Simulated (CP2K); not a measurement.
# C2H5BClNSi (SMILES [SiH3]B1N/C1=C/Cl) at IPEA1-xTB

What is the vertical ionisation energy of C2H5BClNSi at IPEA1-xTB? 

The results are computed with CP2K 2026.2.

4 further runs of the same task are left out: 1 that didn't finish, 3 set aside as unsound or not needed.

### Step 1. The system as given

The species is C2H5BClNSi (11 atoms), meant as a singlet with charge 0. As SMILES, `[SiH3]B1N/C1=C/Cl`. The shape comes from a force field and isn't a relaxed structure.

Bond lengths: Si1–B2 1.960 Å, B2–N3 1.481 Å, B2–C4 1.511 Å, N3–C4 1.368 Å, C4–C5 1.366 Å, C5–Cl6 1.747 Å, Si1–H7 1.422 Å, Si1–H8 1.474 Å, Si1–H9 1.467 Å, N3–H10 1.082 Å, C5–H11 1.068 Å. Some angles: Si1–B2–N3 150.1°, Si1–B2–C4 155.4°, N3–B2–C4 54.4°, B2–N3–C4 63.9°, B2–C4–N3 61.7°, B2–C4–C5 144.2°, N3–C4–C5 154.1°, C4–C5–Cl6 123.3°, B2–Si1–H7 110.6°, B2–Si1–H8 106.3°.

### Step 2. Energy and forces at IPEA1-xTB

Input file gas.inp:

```
&GLOBAL
  PROJECT gas
  RUN_TYPE ENERGY_FORCE
  PRINT_LEVEL MEDIUM
&END
&FORCE_EVAL
  METHOD QUICKSTEP
  &DFT
    CHARGE 0
    MULTIPLICITY 1
    &QS
      METHOD XTB
      EPS_DEFAULT 1.0E-10
      &XTB
        GFN_TYPE TBLITE
        &TBLITE
          METHOD IPEA1
        &END
        CHECK_ATOMIC_CHARGES F
      &END
    &END
    &POISSON
      PERIODIC NONE
      POISSON_SOLVER ANALYTIC
    &END
    &SCF
      SCF_GUESS ATOMIC
      EPS_SCF 1.0E-07
      MAX_SCF 150
      ADDED_MOS 4
      &DIAGONALIZATION
        ALGORITHM STANDARD
      &END
      &MIXING
        METHOD DIRECT_P_MIXING
        ALPHA 0.4
      &END
    &END
    &PRINT
      &MOMENTS
        PERIODIC F
        REFERENCE COM
        MAX_MOMENT 1
      &END
      &MO ON
        ENERGIES T
        OCCUPATION_NUMBERS T
        NDIGITS 6
        &EACH
          QS_SCF 0
        &END
        ADD_LAST NUMERIC
      &END
      &HIRSHFELD OFF
      &END
    &END
  &END
  &SUBSYS
    &CELL
      ABC [angstrom] 20.8 21.5 20.2
      PERIODIC NONE
    &END
    &COORD
      Si    10.013850     8.967350    10.882500
      B     10.673650    10.573350     9.973400
      N     11.767550    11.531450     9.691500
      C     10.552950    11.825550     9.136100
      C      9.688150    12.590850     8.407100
      Cl     8.000150    12.194250     8.198200
      H     11.048350     7.999250    10.999700
      H      9.524450     9.409250    12.201000
      H      8.852450     8.484750    10.126600
      H     12.799850    11.805350     9.865500
      H     10.070450    13.500750     7.999000
    &END
  &END
  &PRINT
    &FORCES ON
    &END
  &END
&END
```

Run with:

```bash
$ OMP_NUM_THREADS=1 cp2k.psmp gas.inp > gas.out
```

What it wrote:

```text
CP2K| version string:                                       CP2K version 2026.2
[...]
 GLOBAL| Method name                                                        CP2K
[...]
 GLOBAL| Run type                                                   ENERGY_FORCE
[...]
                             - Atoms:                                         11
[...]
                             - Spherical basis functions:                     48
[...]
 Number of electrons:                                                         32
[...]
  *** SCF run converged in    17 steps ***
[...]
  Fermi energy:                                                -0.34715876049180
[...]
 TB_DIPOLE| Moment [Debye]          3.09664179       0.24907924       0.77734007
 TB_DIPOLE| Derivative [a.u.]       0.00000000       0.00000000       0.00000000
[...]
 ENERGY| Total FORCE_EVAL ( QS ) energy [hartree]            -19.161218675773984
 FORCES| Atomic forces [hartree/bohr]
 FORCES|   Atom     x               y               z               |f|
 FORCES|      1 -1.49030573E-02  8.02800614E-03  6.10510061E-03   1.79950619E-02
 FORCES|      2  4.67677897E-02  1.91047201E-02  1.61436926E-03   5.05452537E-02
 FORCES|      3  4.67222844E-02 -3.63750870E-02  3.88320729E-02   7.08099477E-02
 FORCES|      4 -1.03732472E-01  3.30304913E-02 -4.97497906E-02   1.19693278E-01
 FORCES|      5  4.64282055E-02 -2.03198227E-02  2.90920122E-02   5.84364495E-02
 FORCES|      6  3.85288400E-02  5.39722077E-03  6.38774260E-03   3.94259402E-02
 FORCES|      7  7.16898201E-04 -9.13042204E-03  3.20377029E-03   9.70271579E-03
 FORCES|      8  5.19730929E-03 -7.36614921E-03 -1.18682523E-02   1.49039455E-02
 FORCES|      9  9.92448567E-03 -9.32613023E-04  7.78077609E-03   1.26453810E-02
 FORCES|     10 -6.30837353E-02 -2.30934155E-03 -1.97276849E-02   6.61367695E-02
 FORCES|     11 -1.25665480E-02  1.08729973E-02 -1.16701161E-02   2.03059550E-02
 FORCES| Sum     1.11022302E-16 -1.75207071E-16  1.12757026E-16
 FORCES| Total atomic force                                       2.36088154E-16
[...]
```

Wall time 0.31 s (1 thread of Arm Neoverse V1, shared host).

### Step 3. The doublet cation at the same level

Edit gas.inp of step 2 so:

```diff
@@ -4,8 +4,11 @@
   PRINT_LEVEL MEDIUM
-&END
+&END GLOBAL
+
 &FORCE_EVAL
-  METHOD QUICKSTEP
+  METHOD Quickstep
   &DFT
-    CHARGE 0
-    MULTIPLICITY 1
+    CHARGE 1
+    MULTIPLICITY 2
+    UKS T
+    ! Quickstep
     &QS
@@ -17,6 +20,7 @@
           METHOD IPEA1
-        &END
+        &END TBLITE
         CHECK_ATOMIC_CHARGES F
-      &END
-    &END
+      &END XTB
+    &END QS
+    ! cluster boundary conditions
     &POISSON
@@ -24,3 +28,3 @@
       POISSON_SOLVER ANALYTIC
-    &END
+    &END POISSON
     &SCF
@@ -32,3 +36,3 @@
         ALGORITHM STANDARD
-      &END
+      &END DIAGONALIZATION
       &MIXING
@@ -36,4 +40,8 @@
         ALPHA 0.4
-      &END
-    &END
+      &END MIXING
+      &SMEAR ON
+        METHOD FERMI_DIRAC
+        ELECTRONIC_TEMPERATURE [K] 300
+      &END SMEAR
+    &END SCF
     &PRINT
@@ -43,3 +51,3 @@
         MAX_MOMENT 1
-      &END
+      &END MOMENTS
       &MO ON
@@ -50,10 +58,12 @@
           QS_SCF 0
-        &END
+        &END EACH
         ADD_LAST NUMERIC
-      &END
+      &END MO
       &HIRSHFELD OFF
-      &END
-    &END
-  &END
+      &END HIRSHFELD
+    &END PRINT
+  &END DFT
+  ! atoms, cell and kinds
   &SUBSYS
+    ! box in angstrom
     &CELL
@@ -61,3 +71,3 @@
       PERIODIC NONE
-    &END
+    &END CELL
     &COORD
@@ -74,8 +84,8 @@
       H     10.070450    13.500750     7.999000
-    &END
-  &END
+    &END COORD
+  &END SUBSYS
   &PRINT
     &FORCES ON
-    &END
-  &END
-&END
+    &END FORCES
+  &END PRINT
+&END FORCE_EVAL
```

Run with:

```bash
$ OMP_NUM_THREADS=1 cp2k.psmp -i gas.inp -o gas.out
```

What it wrote:

```text
CP2K| version string:                                       CP2K version 2026.2
[...]
 GLOBAL| Method name                                                        CP2K
[...]
 GLOBAL| Run type                                                   ENERGY_FORCE
[...]
                             - Atoms:                                         11
[...]
                             - Spherical basis functions:                     48
[...]
 Number of electrons:                                                         16
[...]
  *** SCF run converged in    19 steps ***
[...]
  Fermi energy:                                                -0.58815306367991
[...]
 TB_DIPOLE| Moment [Debye]          3.55931259       1.96197030      -0.11551116
 TB_DIPOLE| Derivative [a.u.]       0.00000000       0.00000000       0.00000000
[...]
 ENERGY| Total FORCE_EVAL ( QS ) energy [hartree]            -18.673438906969363
 FORCES| Atomic forces [hartree/bohr]
 FORCES|   Atom     x               y               z               |f|
 FORCES|      1 -2.06704449E-02 -6.01970305E-03  1.29412448E-02   2.51193139E-02
 FORCES|      2  3.33600862E-02  1.10868560E-02  2.93739611E-03   3.52766498E-02
 FORCES|      3  4.78320572E-03 -6.76423548E-03  8.94716414E-03   1.21936740E-02
 FORCES|      4 -1.60694954E-02 -1.94682750E-02  7.51556852E-03   2.63386823E-02
 FORCES|      5 -1.88365729E-02  8.32499101E-03 -6.43513121E-03   2.15762107E-02
 FORCES|      6  6.88112391E-02  1.12486569E-02  1.05724533E-02   7.05215973E-02
 FORCES|      7  3.94021007E-03 -8.31868253E-03  1.94746298E-03   9.40841892E-03
 FORCES|      8  5.35598269E-03 -3.75487742E-03 -1.07135965E-02   1.25525617E-02
 FORCES|      9  8.34876247E-03  3.27645180E-04  5.10948349E-03   9.79367182E-03
 FORCES|     10 -5.76153267E-02 -7.38569892E-05 -2.02585313E-02   6.10732299E-02
 FORCES|     11 -1.14076464E-02  1.34114814E-02 -1.25635143E-02   2.16297046E-02
 FORCES| Sum    -2.08166817E-16  1.54390389E-16 -1.05818132E-16
 FORCES| Total atomic force                                       2.79941589E-16
[...]
```

Run time: 0.35 s. Hardware: 1 thread of Arm Neoverse V1, shared host.

### Step 4. Results

Level: IPEA1-xTB.

| quantity | value |
| --- | --- |
| singlet C2H5BClNSi: total energy | -19.16122 Eh |
| singlet C2H5BClNSi: dipole moment (from atomic charges alone) | 3.20 D |
| singlet C2H5BClNSi: HOMO energy | -10.76 eV |
| singlet C2H5BClNSi: LUMO energy | -8.57 eV |
| singlet C2H5BClNSi: HOMO–LUMO gap | 2.19 eV |
| singlet C2H5BClNSi: largest force on an atom | 6.155 eV/Å |
| doublet cation: total energy | -18.67344 Eh |
| doublet cation: HOMO energy (highest over α and β) | -16.18 eV |
| doublet cation: LUMO energy (lowest over α and β) | -15.83 eV |
| doublet cation: largest force on an atom | 3.626 eV/Å |
| vertical ionisation energy (to the doublet cation) | 13.273 eV |

**Reading.** The vertical ionisation energy comes to 13.27 eV (1281 kJ/mol). No empirical shift is applied, and without it xTB methods put this difference several eV too high. The dipole (singlet C2H5BClNSi) comes from point charges on the atoms alone, without atomic dipoles, so it is partial.
